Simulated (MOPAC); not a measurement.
# C2H5OPSi (SMILES P[SiH]1C=CO1), step by step

Wanted: a geometry optimisation (singlet C2H5OPSi, PM6-D3H4), then vibrational wavenumbers (singlet C2H5OPSi, PM6-D3H4), then the charge distribution (singlet C2H5OPSi, PM6-D3H4), then the vertical excitations (singlet C2H5OPSi, INDO/S(14 orbitals)), then a single-point energy (triplet C2H5OPSi, PM6-D3H4), then a structure relaxation (triplet C2H5OPSi, PM6-D3H4) of C2H5OPSi. 

Program for the calculation: MOPAC 23.2.5.

2 further runs of the same task are left out: 1 that didn't finish, 1 set aside as unsound or not needed.

## (1) Starting point

The species is C2H5OPSi (10 atoms), meant as a singlet with charge 0. As SMILES, `P[SiH]1C=CO1`. All atoms were displaced at random from a relaxed shape. The run starts from this shape.

Bond lengths: P1–Si2 2.230 Å, Si2–C3 1.901 Å, C3–C4 1.330 Å, Si2–O5 1.749 Å, C4–O5 1.377 Å, P1–H6 1.397 Å, P1–H7 1.349 Å, Si2–H8 1.418 Å, C3–H9 1.062 Å, C4–H10 1.085 Å. Some angles: P1–Si2–C3 126.4°, P1–Si2–O5 110.0°, C3–Si2–O5 74.6°, Si2–C3–C4 85.3°, C3–C4–O5 109.8°, Si2–O5–C4 90.2°, P1–Si2–H8 112.7°, C3–Si2–H8 114.8°, O5–Si2–H8 110.5°, Si2–P1–H6 95.4°.

## (2) A geometry optimisation at PM6-D3H4 (COSMO dmso) (run 1)

mol.mop reads:

```
PM6-D3H4 GNORM=0.01 CYCLES=300 EPS=46.8 THREADS=1 AUX(PRECISION=6)


P -2.187575 1 0.596366 1 0.714527 1
Si -0.068215 1 0.747156 1 0.038340 1
C 1.247977 1 -0.621173 1 0.137469 1
C 1.086336 1 -0.720652 1 -1.178961 1
O 0.085345 1 0.130135 1 -1.590529 1
H -2.123898 1 -0.759579 1 1.046271 1
H -2.011631 1 1.055183 1 1.970965 1
H 0.440372 1 2.068812 1 0.118848 1
H 1.858605 1 -1.126040 1 0.843975 1
H 1.512582 1 -1.329259 1 -1.969767 1
```

Launch:

```bash
$ mopac mol.mop
```

mol.out:

```text
MOPAC v23.2.5
PM6-D3H4 CALCULATION RESULTS
[...]
 *  GNORM      - EXIT WHEN GRADIENT NORM DROPS BELOW 0.010
[...]
           Empirical Formula: C2 H5 O P Si  =    10 atoms
      MOLECULAR POINT GROUP   :   C1
[...]
 CYCLE:     1 TIME:   0.023 TIME LEFT:  2.00D  GRAD.:   240.930 HEAT: -128.7128
[...]
 CYCLE:    46 TIME:   0.074 TIME LEFT:  2.00D  GRAD.:     1.157 HEAT: -163.3264
[...]
     SCF FIELD WAS ACHIEVED
[...]
          FINAL HEAT OF FORMATION =       -163.32642 KCAL/MOL =    -683.35774 KJ/MOL
          VAN DER WAALS AREA      =        129.66 SQUARE ANGSTROMS
          DIELECTRIC ENERGY       =         -0.54921 EV
          COSMO AREA              =        129.66 SQUARE ANGSTROMS
          COSMO VOLUME            =        119.48 CUBIC ANGSTROMS
          GRADIENT NORM           =          1.15709          =       0.36590 PER ATOM
          IONIZATION POTENTIAL    =          9.482207 EV
          HOMO LUMO ENERGIES (EV) =         -9.482 -0.208
          NO. OF FILLED LEVELS    =         14
          MOLECULAR WEIGHT        =        104.1202         POINT GROUP:  C1
[...]
                             CARTESIAN COORDINATES
   1    P       -1.852259808     0.474078908     0.975609748
   2   Si       -0.164613372     0.667549753    -0.003899063
   3    C        1.112249552    -0.669560951     0.130686112
   4    C        1.128370749    -0.677534880    -1.217766011
   5    O        0.172081253     0.236507609    -1.723457280
   6    H       -2.637227050    -0.708882253     1.253204622
   7    H       -2.658936507     1.659941374     1.211786880
   8    H        0.227577802     2.075470994     0.165989733
   9    H        1.685580064    -1.237705364     0.833510517
  10    H        1.686920914    -1.187196381    -1.991567461
           Empirical Formula: C2 H5 O P Si  =    10 atoms
[...]
              NET ATOMIC CHARGES AND DIPOLE CONTRIBUTIONS
  ATOM NO.   TYPE          CHARGE      No. of ELECS.   s-Pop       p-Pop       d-Pop
    1          P           0.081413        4.9186     1.31915     3.58545     0.01399
    2         Si           0.195035        3.8050     1.11208     1.77929     0.91359
    3          C          -0.609085        4.6091     1.14001     3.46907
    4          C           0.267562        3.7324     1.11037     2.62207
    5          O          -0.630679        6.6307     1.81736     4.81332
    6          H           0.128707        0.8713     0.87129
    7          H           0.148114        0.8519     0.85189
    8          H           0.041364        0.9586     0.95864
    9          H           0.197965        0.8020     0.80204
   10          H           0.179603        0.8204     0.82040
 DIPOLE           X         Y         Z       TOTAL
 POINT-CHG.    -3.622     0.136     4.396     5.698
 HYBRID         0.343    -0.694    -1.395     1.595
 SUM           -3.280    -0.558     3.001     4.480
[...]
 * JOB ENDED NORMALLY *
[...]
```

Wall time 0.73 s (1 thread of Arm Neoverse N1, shared host).

Step by step:

```csv
step,energy from the first frame kept (eV),largest force (eV/Å)
0,0.0000,7.0496
2,-0.9087,7.5711
4,-1.1036,1.6574
6,-1.2148,1.3045
8,-1.2576,0.5371
10,-1.2841,0.5475
12,-1.3174,0.3529
14,-1.3495,0.2612
16,-1.3697,0.3512
18,-1.3906,0.3093
20,-1.4146,0.4148
22,-1.4350,0.2744
24,-1.4502,0.3174
26,-1.4584,0.2746
28,-1.4646,0.1817
30,-1.4763,0.2741
32,-1.4817,0.2092
34,-1.4840,0.1263
36,-1.4870,0.1236
38,-1.4913,0.0715
40,-1.4984,0.0997
42,-1.5005,0.0495
44,-1.5010,0.0300
45,-1.5010,0.0296
```

After the run. Bond lengths: P1–Si2 1.961 Å, Si2–C3 1.854 Å, C3–C4 1.349 Å, Si2–O5 1.804 Å, C4–O5 1.416 Å, P1–H6 1.447 Å, P1–H7 1.454 Å, Si2–H8 1.471 Å, C3–H9 1.070 Å, C4–H10 1.082 Å. Some angles: P1–Si2–C3 119.0°, P1–Si2–O5 127.8°, C3–Si2–O5 76.6°, Si2–C3–C4 86.6°, C3–C4–O5 110.2°, Si2–O5–C4 86.6°, P1–Si2–H8 105.4°, C3–Si2–H8 119.9°, O5–Si2–H8 106.8°, Si2–P1–H6 130.1°.

## (3) The harmonic vibrations at PM6-D3H4 (COSMO dmso) (run 2)

job.mop reads:

```
PM6-D3H4 THERMO(250,350,50) FORCE EPS=46.8 PRECISE THREADS=1 AUX(PRECISION=6)
C2H5OPSi

P     -1.852260 +1     0.474079 +1     0.975610 +1
Si    -0.164613 +1     0.667550 +1    -0.003899 +1
C      1.112250 +1    -0.669561 +1     0.130686 +1
C      1.128371 +1    -0.677535 +1    -1.217766 +1
O      0.172081 +1     0.236508 +1    -1.723457 +1
H     -2.637227 +1    -0.708882 +1     1.253205 +1
H     -2.658937 +1     1.659941 +1     1.211787 +1
H      0.227578 +1     2.075471 +1     0.165990 +1
H      1.685580 +1    -1.237705 +1     0.833511 +1
H      1.686921 +1    -1.187196 +1    -1.991567 +1
```

Launch:

```bash
$ mopac job.mop
```

job.out:

```text
MOPAC v23.2.5
PM6-D3H4 CALCULATION RESULTS
[...]
           Empirical Formula: C2 H5 O P Si  =    10 atoms
      MOLECULAR POINT GROUP   :   C1
[...]
 DIPOLE           X         Y         Z       TOTAL
 POINT-CHG.    -5.323     0.324    -2.154     5.752
 HYBRID         0.920     0.220     1.314     1.619
 SUM           -4.403     0.544    -0.840     4.515
          GRADIENT NORM =   2.61313
                              **** WARNING ****
[...]
           GRADIENT NORM SHOULD BE LESS THAN ABOUT 1.0 FOR THERMO
[...]
          ZERO POINT ENERGY      38.105 KCAL/MOL
[...]
 FREQUENCY            88.32         Si 2 -- C  3         +12.9% (271.3%)      2.4%
[...]
 FREQUENCY           151.50         Si 2 -- C  4         +18.3% (223.8%)      0.5%
[...]
 FREQUENCY          2714.10         P  1 -- H  7         +98.4% ( 99.4%)    100.0%
[...]
 FREQUENCY          2716.37         C  4 -- H 10         +92.6% ( 98.6%)    100.0%
[...]
 FREQUENCY          2755.98         P  1 -- H  6         +99.5% ( 99.9%)    100.0%
[...]
 FREQUENCY          2778.00         C  3 -- H  9         +94.9% ( 99.0%)     99.8%
[...]
   TEMP. (K)   PARTITION FUNCTION   H.O.F.    ENTHALPY  HEAT CAPACITY ENTROPY
                                   KCAL/MOL   CAL/MOLE    CAL/K/MOL  CAL/K/MOL
 298.00  VIB.     0.2196D+02                  2491.2032    17.6157    14.4986
         ROT.     0.1497D+06                   888.2803     2.9808    26.6615
         INT.     0.3288D+07                  3379.4835    20.5965    41.1601
         TRA.     0.1027D+28                  1480.4672     4.9680    39.8361
         TOT.                     -163.947    4859.9507    25.5645    80.9962
 250.00  VIB.     0.1123D+02                  1713.0009    14.7710    11.6585
         ROT.     0.1151D+06                   745.2016     2.9808    26.1380
[...]
           FORCE CONSTANT IN CARTESIAN COORDINATES (Millidynes/A)
    ATOM   CHEMICAL       X               Y               Z
   NUMBER   SYMBOL  FORCE CONSTANT  FORCE CONSTANT  FORCE CONSTANT
      1       P       10.574481        4.802307        1.537092
      2      Si       10.474173        4.518151        3.437820
      3       C        4.106082        7.911420        7.631183
      4       C        6.892019        5.589910        8.141633
      5       O        1.677152        4.467354        3.271492
      6       H        1.988073        1.862504        0.925841
      7       H        1.287278        2.960243        0.393443
      8       H        0.543618        1.408438        1.226563
      9       H        0.450365        3.275308        1.403921
     10       H        2.479887        1.006444        1.666815
[...]
 * JOB ENDED NORMALLY *
[...]
```

Wall time 2.2 s (1 thread of Arm Neoverse N1, shared host).

## (4) The charge distribution at PM6-D3H4 (COSMO dmso) (run 3)

job.mop reads:

```
PM6-D3H4 MULLIK 1SCF EPS=46.8 PL BONDS AUX(PRECISION=6) THREADS=1


P     -1.852260 1     0.474079 1     0.975610 1
Si    -0.164613 1     0.667550 1    -0.003899 1
C      1.112250 1    -0.669561 1     0.130686 1
C      1.128371 1    -0.677535 1    -1.217766 1
O      0.172081 1     0.236508 1    -1.723457 1
H     -2.637227 1    -0.708882 1     1.253205 1
H     -2.658937 1     1.659941 1     1.211787 1
H      0.227578 1     2.075471 1     0.165990 1
H      1.685580 1    -1.237705 1     0.833511 1
H      1.686921 1    -1.187196 1    -1.991567 1
```

Launch:

```bash
$ mopac job.mop
```

job.out:

```text
MOPAC v23.2.5
PM6-D3H4 CALCULATION RESULTS
[...]
           Empirical Formula: C2 H5 O P Si  =    10 atoms
      MOLECULAR POINT GROUP   :   C1
[...]
     SCF FIELD WAS ACHIEVED
[...]
          FINAL HEAT OF FORMATION =       -163.32642 KCAL/MOL =    -683.35774 KJ/MOL
          VAN DER WAALS AREA      =        129.66 SQUARE ANGSTROMS
          DIELECTRIC ENERGY       =         -0.54917 EV
          COSMO AREA              =        129.66 SQUARE ANGSTROMS
          COSMO VOLUME            =        119.48 CUBIC ANGSTROMS
          IONIZATION POTENTIAL    =          9.482197 EV
          HOMO LUMO ENERGIES (EV) =         -9.482 -0.208
          NO. OF FILLED LEVELS    =         14
          MOLECULAR WEIGHT        =        104.1202         POINT GROUP:  C1
[...]
                             CARTESIAN COORDINATES
   1    P       -1.852260000     0.474079000     0.975610000
   2   Si       -0.164613000     0.667550000    -0.003899000
   3    C        1.112250000    -0.669561000     0.130686000
   4    C        1.128371000    -0.677535000    -1.217766000
   5    O        0.172081000     0.236508000    -1.723457000
   6    H       -2.637227000    -0.708882000     1.253205000
   7    H       -2.658937000     1.659941000     1.211787000
   8    H        0.227578000     2.075471000     0.165990000
   9    H        1.685580000    -1.237705000     0.833511000
  10    H        1.686921000    -1.187196000    -1.991567000
           Empirical Formula: C2 H5 O P Si  =    10 atoms
[...]
              NET ATOMIC CHARGES AND DIPOLE CONTRIBUTIONS
  ATOM NO.   TYPE          CHARGE      No. of ELECS.   s-Pop       p-Pop       d-Pop
    1          P           0.081415        4.9186     1.31915     3.58545     0.01399
    2         Si           0.195058        3.8049     1.11208     1.77927     0.91359
    3          C          -0.609086        4.6091     1.14001     3.46908
    4          C           0.267572        3.7324     1.11037     2.62206
    5          O          -0.630674        6.6307     1.81735     4.81332
    6          H           0.128698        0.8713     0.87130
    7          H           0.148101        0.8519     0.85190
    8          H           0.041355        0.9586     0.95864
    9          H           0.197964        0.8020     0.80204
   10          H           0.179596        0.8204     0.82040
 DIPOLE           X         Y         Z       TOTAL
 POINT-CHG.    -3.622     0.136     4.395     5.697
 HYBRID         0.343    -0.694    -1.395     1.595
 SUM           -3.279    -0.558     3.001     4.480
[...]
 * JOB ENDED NORMALLY *
[...]
```

It took 0.06 s on 1 thread of Arm Neoverse N1, shared host.

Atomic charges (e):

```csv
atom,program's own,Mulliken
P1,+0.081,+0.255
Si2,+0.195,+0.337
C3,-0.609,-0.777
C4,+0.268,+0.185
O5,-0.631,-0.683
H6,+0.129,+0.052
H7,+0.148,+0.071
H8,+0.041,+0.075
H9,+0.198,+0.251
H10,+0.180,+0.234
```

[end of part 1 of 2]
